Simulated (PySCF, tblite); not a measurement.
# C5H14AsB: geometry, infrared bands and NMR shifts

Aim: predict the infrared bands and NMR shifts of C5H14AsB (`[BH3-][AsH2+][C@@H](C)CC=C`).

Computed with tblite 0.8.0 and PySCF 2.14.0, with density-fitted response routines of our own, on a single molecule in the gas phase. Atoms count from 0, in the outputs and in this text.

## 1. The molecule as given

21 atoms, charge 0, multiplicity 1; geometry from: force field or distance geometry start.

Bonds of the start (Å): B0–As1 2.02, As1–C2 1.95, C2–C3 1.54, C2–C4 1.48, C4–C5 1.46, C5–C6 1.34, B0–H7 1.19, B0–H8 1.18, B0–H9 1.21, As1–H10 1.57, As1–H11 1.56, C2–H12 1.11, C3–H13 1.11, C3–H14 1.11, C3–H15 1.11, C4–H16 1.13, C4–H17 1.10, C5–H18 1.08, C6–H19 1.08, C6–H20 1.10.

## 2. Relaxing the molecule with GFN2-xTB

What the job is given:

```
{"job": {"kind": "relax", "xc": "GFN2-xTB", "basis": "xTB"}, "charge": 0, "multiplicity": 1}
B     -2.711100     0.025600     1.049400
As    -1.415700    -0.945500    -0.165800
C      0.075100     0.133300    -0.807200
C     -0.387200     1.470200    -1.416400
C      1.143900     0.441100     0.161600
C      1.862200    -0.701600     0.730600
C      3.175600    -0.909200     0.608400
H     -2.668800     1.211900     0.955600
H     -2.552600    -0.336500     2.157000
H     -3.831200    -0.309300     0.749900
H     -0.947900    -2.250300     0.569600
H     -2.238800    -1.445400    -1.397500
H      0.525700    -0.428000    -1.646400
H     -0.113300     1.464200    -2.490600
H     -1.475700     1.634800    -1.284500
H      0.166300     2.307700    -0.937700
H      0.721200     1.025200     1.025900
H      1.882600     1.094900    -0.325700
H      1.302100    -1.424700     1.306200
H      3.847200    -0.251400     0.073900
H      3.631300    -1.789900     1.083300
```

The run is started by

```
> OMP_NUM_THREADS=1 python probes_run.py task.json out
```

The driver reads the jobs from task.json and runs them one after another.

The log of the run:

```text
step      E/eV     max force
  0    -581.40419    2.112
  1    -581.62897    1.224
  2    -581.76623    0.968
  3    -581.87511    0.790
  4    -581.96456    1.008
  5    -582.02358    0.895
  6    -582.05344    0.518
  7    -582.07626    0.408
  8    -582.09121    0.343
  9    -582.10595    0.407
 10    -582.11732    0.321
 11    -582.12769    0.341
 12    -582.13628    0.301
 13    -582.14263    0.168
 14    -582.14768    0.156
 15    -582.15224    0.210
 16    -582.15606    0.237
 17    -582.15884    0.151
 18    -582.16098    0.095
 19    -582.16332    0.130
 20    -582.16627    0.218
 21    -582.16973    0.220
 22    -582.17346    0.151
 23    -582.17727    0.147
 24    -582.18104    0.175
 25    -582.18458    0.213
 26    -582.18781    0.147
 27    -582.19109    0.127
 28    -582.19488    0.149
 29    -582.19870    0.215
 30    -582.20154    0.165
 31    -582.20329    0.084
 32    -582.20456    0.092
 33    -582.20625    0.140
 34    -582.20873    0.187
 35    -582.21178    0.158
 36    -582.21503    0.115
 37    -582.21845    0.126
 38    -582.22191    0.204
 39    -582.22498    0.193
 40    -582.22734    0.110
 41    -582.22938    0.094
 42    -582.23203    0.177
 43    -582.23625    0.279
 44    -582.24228    0.307
 45    -582.24879    0.211
 46    -582.25441    0.198
 47    -582.25906    0.184
 48    -582.26358    0.212
 49    -582.26832    0.190
 50    -582.27063    0.215
 51    -582.27475    0.122
 52    -582.27703    0.087
 53    -582.27954    0.082
 54    -582.28076    0.083
 55    -582.28192    0.060
 56    -582.28251    0.060
 57    -582.28322    0.050
 58    -582.28395    0.061
 59    -582.28461    0.057
 60    -582.28512    0.043
 61    -582.28557    0.050
 62    -582.28608    0.053
 63    -582.28674    0.072
 64    -582.28755    0.084
 65    -582.28844    0.075
 66    -582.28933    0.062
 67    -582.29018    0.063
 68    -582.29101    0.063
 69    -582.29186    0.070
 70    -582.29275    0.067
 71    -582.29363    0.073
 72    -582.29437    0.063
 73    -582.29497    0.053
 74    -582.29553    0.057
 75    -582.29614    0.063
 76    -582.29674    0.059
 77    -582.29728    0.056
 78    -582.29778    0.048
 79    -582.29832    0.061
 80    -582.29893    0.063
 81    -582.29955    0.059
 82    -582.30010    0.044
 83    -582.30058    0.050
 84    -582.30107    0.061
 85    -582.30160    0.064
 86    -582.30219    0.059
 87    -582.30283    0.056
 88    -582.30351    0.059
 89    -582.30422    0.063
 90    -582.30506    0.072
 91    -582.30614    0.089
 92    -582.30778    0.122
 93    -582.31031    0.159
 94    -582.31406    0.197
 95    -582.31723    0.274
 96    -582.32184    0.134
 97    -582.32555    0.181
 98    -582.32874    0.161
 99    -582.33154    0.156
100    -582.33711    0.139
101    -582.34151    0.217
102    -582.33464    0.514
103    -582.34708    0.255
104    -582.34959    0.115
105    -582.35198    0.111
106    -582.35722    0.209
107    -582.36038    0.093
108    -582.36310    0.099
109    -582.36587    0.124
110    -582.36895    0.135
111    -582.37170    0.127
112    -582.37499    0.152
113    -582.37764    0.174
114    -582.38135    0.124
115    -582.38482    0.120
116    -582.38773    0.149
117    -582.39271    0.122
118    -582.39749    0.137
119    -582.40135    0.117
120    -582.39884    0.354
121    -582.40493    0.107
122    -582.40581    0.072
123    -582.40729    0.081
124    -582.40810    0.075
125    -582.40925    0.090
126    -582.41082    0.091
127    -582.41191    0.079
128    -582.41325    0.071
129    -582.41422    0.069
130    -582.41505    0.063
131    -582.41574    0.049
132    -582.41630    0.040
133    -582.41674    0.043
134    -582.41718    0.060
135    -582.41763    0.056
136    -582.41800    0.051
137    -582.41823    0.031
138    -582.41837    0.026
139    -582.41849    0.025
140    -582.41863    0.033
141    -582.41874    0.030
142    -582.41882    0.017
143    -582.41888    0.016
144    -582.41895    0.025
145    -582.41902    0.028
146    -582.41908    0.018
147    -582.41914    0.017
148    -582.41919    0.016
149    -582.41923    0.023
150    -582.41927    0.019
151    -582.41930    0.013
152    -582.41932    0.013
153    -582.41934    0.011
154    -582.41936    0.013
155    -582.41937    0.010
```

The steps of the relaxation: (not every step is listed)

| step | energy from step 0 (eV) | largest force (eV/Å) |
| --- | --- | --- |
| 0 | 0.0000 | 2.1117 |
| 1 | -0.2248 | 1.2242 |
| 2 | -0.3620 | 0.9676 |
| 3 | -0.4709 | 0.7901 |
| 4 | -0.5604 | 1.0083 |
| 5 | -0.6194 | 0.8950 |
| 6 | -0.6493 | 0.5182 |
| 7 | -0.6721 | 0.4084 |
| 8 | -0.6870 | 0.3431 |
| 22 | -0.7693 | 0.1512 |
| 36 | -0.8108 | 0.1145 |
| 50 | -0.8664 | 0.2153 |
| 64 | -0.8834 | 0.0838 |
| 78 | -0.8936 | 0.0478 |
| 92 | -0.9036 | 0.1218 |
| 106 | -0.9530 | 0.2086 |
| 120 | -0.9946 | 0.3543 |
| 134 | -1.0130 | 0.0598 |
| 148 | -1.0150 | 0.0159 |
| 150 | -1.0151 | 0.0193 |
| 151 | -1.0151 | 0.0129 |
| 152 | -1.0151 | 0.0129 |
| 153 | -1.0152 | 0.0114 |
| 154 | -1.0152 | 0.0126 |
| 155 | -1.0152 | 0.0097 |

Close pairs (by a distance rule), those that changed most:

| bond | before (Å) | after (Å) | change (Å) |
| --- | --- | --- | --- |
| As1–H10 | 1.569 | 1.490 | -0.079 |
| As1–H11 | 1.563 | 1.488 | -0.075 |
| C2–C4 | 1.475 | 1.531 | +0.056 |
| As1–C2 | 1.949 | 1.984 | +0.035 |
| C4–C5 | 1.465 | 1.495 | +0.031 |
| C4–H16 | 1.126 | 1.098 | -0.028 |
| C6–H20 | 1.099 | 1.077 | -0.023 |
| C3–H15 | 1.112 | 1.090 | -0.022 |

The final coordinates are the input of the step that follows.

## 3. Harmonic vibrations with GFN2-xTB

What the job is given:

```
{"job": {"kind": "ir", "xc": "GFN2-xTB", "basis": "xTB"}, "charge": 0, "multiplicity": 1}
B     -2.452344    -0.200600     1.306836
As    -1.350264    -0.828188    -0.297015
C      0.181352     0.247532    -0.955139
C     -0.369152     1.491775    -1.640666
C      1.082578     0.618224     0.225960
C      1.573318    -0.616115     0.912970
C      2.816326    -1.056735     0.874091
H     -2.771366     0.910255     1.001899
H     -1.700255    -0.245456     2.232232
H     -3.367476    -0.958273     1.387680
H     -0.754037    -2.193389    -0.341913
H     -2.048013    -1.006632    -1.599260
H      0.757506    -0.347094    -1.671811
H     -0.979276     1.214634    -2.504115
H     -0.996691     2.054867    -0.945186
H      0.434885     2.143900    -1.983157
H      0.489635     1.211698     0.933577
H      1.926116     1.223977    -0.117738
H      0.807444    -1.167495     1.459449
H      3.588837    -0.519998     0.346541
H      3.121955    -1.959942     1.374294
```

The log of the run:

```text
mode    cm-1     km/mol
  1      50.1      1.93
  2      76.4      3.31
  3      98.7      3.35
  4      99.7      2.83
  5     147.7      0.89
  6     191.1      4.57
  7     212.2      0.44
  8     247.6      2.98
  9     289.2      0.61
 10     311.0      1.16
 11     385.6      0.23
 12     415.9      0.18
 13     434.6      0.67
 14     539.5     11.22
 15     636.6     13.24
 16     665.5     55.01
 17     681.5     90.83
 18     766.8     84.60
 19     798.4      3.61
 20     892.9      4.13
 21     905.2     18.47
 22     919.7      8.30
 23     974.3      8.74
 24     982.7    187.84
 25    1002.4      3.61
 26    1012.9     71.72
 27    1067.5     16.27
 28    1083.3     74.66
 29    1090.6      3.19
 30    1130.7      1.84
 31    1180.4     18.51
 32    1189.8     31.41
 33    1191.8     38.70
 34    1241.9      5.99
 35    1255.2      1.55
 36    1276.0      0.16
 37    1318.7      2.22
 38    1406.8      5.69
 39    1412.8      1.05
 40    1462.5      2.68
 41    1482.2      3.15
 42    1489.9      4.50
 43    1717.8     12.38
 44    1981.9    596.81
 45    2004.1    496.13
 46    2389.4    155.07
 47    2408.5    127.61
 48    2433.7    156.93
 49    2906.7      5.22
 50    2910.6     50.43
 51    2948.1      7.52
 52    2957.6     94.89
 53    2966.3     48.24
 54    2972.4     26.28
 55    2999.8     46.33
 56    3093.3     22.47
 57    3123.5     36.64
```

The strongest bands and the atoms that carry them (share of the mass-weighted mode):

| cm⁻¹ | km/mol | atoms |
| --- | --- | --- |
| 682 | 90.8 | H11 31 %, H9 15 %, H8 14 % |
| 983 | 187.8 | H11 34 %, H10 34 % |
| 1982 | 596.8 | H10 96 % |
| 2004 | 496.1 | H11 96 % |
| 2389 | 155.1 | H7 89 % |
| 2408 | 127.6 | H8 89 % |
| 2434 | 156.9 | H9 92 % |
| 2958 | 94.9 | H17 61 %, H18 29 % |

## 4. Shielding tensors: PBE0/pcSseg-1

The job, as its differences from that of step 3:

```diff
@@ -1,2 +1,2 @@
-{"job": {"kind": "ir", "xc": "GFN2-xTB", "basis": "xTB"}, "charge": 0, "multiplicity": 1}
+{"job": {"kind": "nmr", "xc": "PBE0", "basis": "pcSseg-1"}, "charge": 0, "multiplicity": 1}
 B     -2.452344    -0.200600     1.306836
```

Method: GIAO PBE0/pcSseg-1 NMR shielding, non-relativistic, gas phase.

The log of the run:

```text
coarse grid: 73024 points
cycle   1  E = -2458.7118536472  dE = -2.754e-01  |g| = 8.668e-01  |ddm| = 3.971e+00
cycle   2  E = -2458.7041084033  dE =  7.745e-03  |g| = 7.868e-01  |ddm| = 1.178e+00
cycle   3  E = -2458.8040221717  dE = -9.991e-02  |g| = 8.936e-02  |ddm| = 7.005e-01
cycle   4  E = -2458.8052956357  dE = -1.273e-03  |g| = 2.709e-02  |ddm| = 1.080e-01
cycle   5  E = -2458.8054800430  dE = -1.844e-04  |g| = 7.174e-03  |ddm| = 3.281e-02
cycle   6  E = -2458.8054916086  dE = -1.157e-05  |g| = 2.876e-03  |ddm| = 8.179e-03
cycle   7  E = -2458.8054935902  dE = -1.982e-06  |g| = 7.642e-04  |ddm| = 2.739e-03
final grid: 155536 points
cycle   8  E = -2458.8054947585  dE =  1.021e-07  |g| = 1.167e-03  |ddm| = 2.974e-03
cycle   9  E = -2458.8054940846  dE =  6.739e-07  |g| = 1.983e-03  |ddm| = 2.653e-03
cycle  10  E = -2458.8054951182  dE = -1.034e-06  |g| = 1.212e-04  |ddm| = 1.670e-03
cycle  11  E = -2458.8054951222  dE = -4.075e-09  |g| = 2.073e-05  |ddm| = 1.328e-04
cycle  12  E = -2458.8054951223  dE = -1.037e-10  |g| = 5.537e-06  |ddm| = 2.337e-05
converged SCF energy = -2458.8054951223

GIAO shielding tensors (ppm)
atom      isotropic    diamagn.    paramagn.     s11        s22        s33       span
  0 B      150.470     189.346     -38.876    143.732    147.505    160.173     16.441
  1 As    1495.704    2879.983   -1384.280   1351.411   1429.130   1706.570    355.159
  2 C      147.692     251.087    -103.395    133.215    150.094    159.766     26.551
  3 C      164.409     247.722     -83.313    145.410    161.019    186.799     41.389
  4 C      143.321     249.822    -106.501    125.943    142.976    161.044     35.101
  5 C       39.352     258.985    -219.633    -86.026     47.475    156.607    242.633
  6 C       64.635     253.074    -188.439    -47.206     83.262    157.848    205.054
  7 H       30.533      29.358       1.175     25.995     29.334     36.269     10.274
  8 H       30.599      29.571       1.029     26.129     29.564     36.103      9.974
  9 H       30.590      28.641       1.949     26.276     28.225     37.268     10.992
 10 H       27.104      31.757      -4.653     19.579     22.867     38.866     19.288
 11 H       27.842      31.596      -3.754     20.510     23.017     39.999     19.489
 12 H       29.529      34.158      -4.629     26.418     26.919     35.251      8.833
 13 H       30.363      30.334       0.029     24.982     28.526     37.582     12.599
 14 H       30.099      30.794      -0.695     25.266     29.835     35.196      9.930
 15 H       30.263      29.883       0.380     25.264     27.614     37.911     12.647
 16 H       29.151      32.529      -3.378     26.251     28.861     32.342      6.092
 17 H       29.487      33.273      -3.785     25.001     28.417     35.044     10.043
 18 H       25.437      33.590      -8.153     21.326     23.265     31.720     10.394
 19 H       26.272      31.140      -4.868     22.550     25.261     31.005      8.455
 20 H       26.339      29.390      -3.051     23.118     24.954     30.945      7.828
```

It took 1.7 min on 1 thread of Arm Neoverse N1, shared host; peak memory 0.96 GiB.

The references, computed at this level on geometries of the same kind, shield at (ppm): 1H TMS 31.72, 13C TMS 186.9, 11B BF3·OEt2 100.1, 75As AsH3 1989. Their shielding less the atom's gives the shift. The references are single molecules in the gas phase. Shifts against hydride references such as AlH4− lie on their own scale. Atoms listed in one row are averaged.

| atoms | environment | σ (ppm) | δ (ppm) |
| --- | --- | --- | --- |
| C5 | alkene CH | 39.4 | 147.6 |
| C6 | terminal =CH2 carbon | 64.6 | 122.3 |
| C4 | allylic sp3 CH2 | 143.3 | 43.6 |
| C2 | sp3 CH bonded to As | 147.7 | 39.2 |
| C3 | methyl carbon | 164.4 | 22.5 |
| H18 | hydrogen on an alkene CH | 25.44 | 6.28 |
| H19 | hydrogen on a terminal =CH2 carbon | 26.27 | 5.45 |
| H20 | hydrogen on a terminal =CH2 carbon | 26.34 | 5.38 |
| H10 | hydrogen on an arsenic bonded to C, B | 27.10 | 4.61 |
| H11 | hydrogen on an arsenic bonded to C, B | 27.84 | 3.88 |
| H16 | hydrogen on an allylic sp3 CH2 | 29.15 | 2.57 |
| H17 | hydrogen on an allylic sp3 CH2 | 29.49 | 2.23 |
| H12 | hydrogen on an sp3 CH bonded to As | 29.53 | 2.19 |
| H13, H14, H15 | hydrogen on a methyl carbon | 30.24 | 1.48 |
| H7, H8, H9 | hydrogen on a boron bonded to As | 30.57 | 1.14 |
| B0 | boron bonded to As, 3 H | 150.5 | -50.4 |
| As1 | arsenic bonded to C, B, 2 H | 1496 | 493 |

Charges from the same density, by scheme (e):

| atoms | Mulliken | IAO | Hirshfeld | ESP fit |
| --- | --- | --- | --- | --- |
| B0 | -0.16 | -0.63 | -0.14 | -0.17 |
| As1 | 0.08 | 0.71 | 0.38 | 0.32 |
| C2 | -0.48 | -0.26 | -0.05 | 0.08 |
| C3 | -0.20 | -0.42 | -0.12 | -0.48 |
| C4 | -0.12 | -0.26 | -0.07 | -0.04 |
| C5 | -0.28 | -0.13 | -0.04 | -0.14 |
| C6 | -0.13 | -0.32 | -0.10 | -0.50 |

Mayer bond orders: B0–As1 0.74, As1–C2 0.95, C2–C3 1.01, C2–C4 0.96, C4–C5 1.04, C5–C6 2.00.

Orbitals, density, ELF and potential are computed afterwards from the orbital file.

Frontier orbitals at PBE0/pcSseg-1, with the share of their density that lies nearest to each atom:

| orbital | energy (eV) | lies on |
| --- | --- | --- |
| HOMO | -7.82 | C5, C6 about 35 % each |
| LUMO | -0.01 | C5, C6 about 24 % each; H18, H19, H20 about 7 % each; H11 6 % |

ELF in a plane through or near 7 of the atoms.

Ten even steps from ' ' (0.00) to '@' (1.00):
```
                                                        
                                                        
                            ..                          
                        **@@@@++                        
                      ..%%@@@@%%--::..                  
                        ==@@@@**==++::                  
                  --..    --==**--##--                  
          ..      ##**----==%%##****--                  
      ::@@@@@@::  ==**++%%%%++==..                      
      **@@@@@@%%..::**==**##==--::::..                  
      --%%@@@@****++**%%==....==++**==----::            
        ..++==..##..++**==  ..++####++====::            
        ==%%%%**++++@@@@@@::  ::====..::**++::          
        **@@@@**..--@@@@@@--  ::++++--@@@@@@@@==        
        ..====..    **@@**    ::++==++@@@@@@@@++        
                              ......::%%@@@@%%..        
                                      ..--::            
                                                        
                                                        
                                                        
```
The map spans 12.5 Å across and 11.0 Å up, centred on the molecule. Atoms in the plane (x, y in Å): C3 (0.8, 2.1), C5 (-1.7, -0.8), C6 (-3.0, -0.8), H9 (3.0, -2.3), H15 (0.1, 2.9), H18 (-1.1, -1.7), H19 (-3.6, 0.1).

On the surface of density 0.002 e/bohr³ the electrostatic potential runs from -1.27 to 1.01 V.

## 5. What came out

```
                                                              quantity                                                           value
                             strongest single infrared mode (GFN2-xTB)                                           1982 cm⁻¹, 597 km/mol
                                          zero-point energy (GFN2-xTB)                                                  105.5 kcal/mol
                                13C shifts against TMS (PBE0/pcSseg-1)                              147.6, 122.3, 43.6, 39.2, 22.5 ppm
1H shifts against TMS (PBE0/pcSseg-1, means over atoms taken as alike)  6.28, 5.45, 5.38, 4.61, 3.88, 2.57, 2.23, 2.19, 1.48, 1.14 ppm
                           11B shifts against BF3·OEt2 (PBE0/pcSseg-1)                                                       -50.4 ppm
                              75As shifts against AsH3 (PBE0/pcSseg-1)                                                         493 ppm
                                 surface potential, least and greatest                                              -1.27 V and 1.01 V
```

Relaxing lowered the energy by 1.015 eV in 155 steps; the close pair that moved most is As1–H10, from 1.569 to 1.490 Å. No mode is imaginary among the 57: a minimum at this level. The strongest single mode, at 1982 cm⁻¹, moves mainly H10. GFN2-xTB is a fitted tight-binding method: band positions and strengths are rough. Its intensities can rank the bands wrongly. The most deshielded carbon is C5 (alkene CH), at 147.6 ppm: an sp2 carbon of a C=C bond. H18 (hydrogen on an alkene CH) lies farthest downfield among hydrogen, at 6.28 ppm; olefinic region. At PBE0/pcSseg-1: The largest span, 355 ppm, is at As1, where the paramagnetic term is -1384 ppm. Spin-orbit coupling is left out, which matters for shieldings and couplings at and beside the heavy atoms.
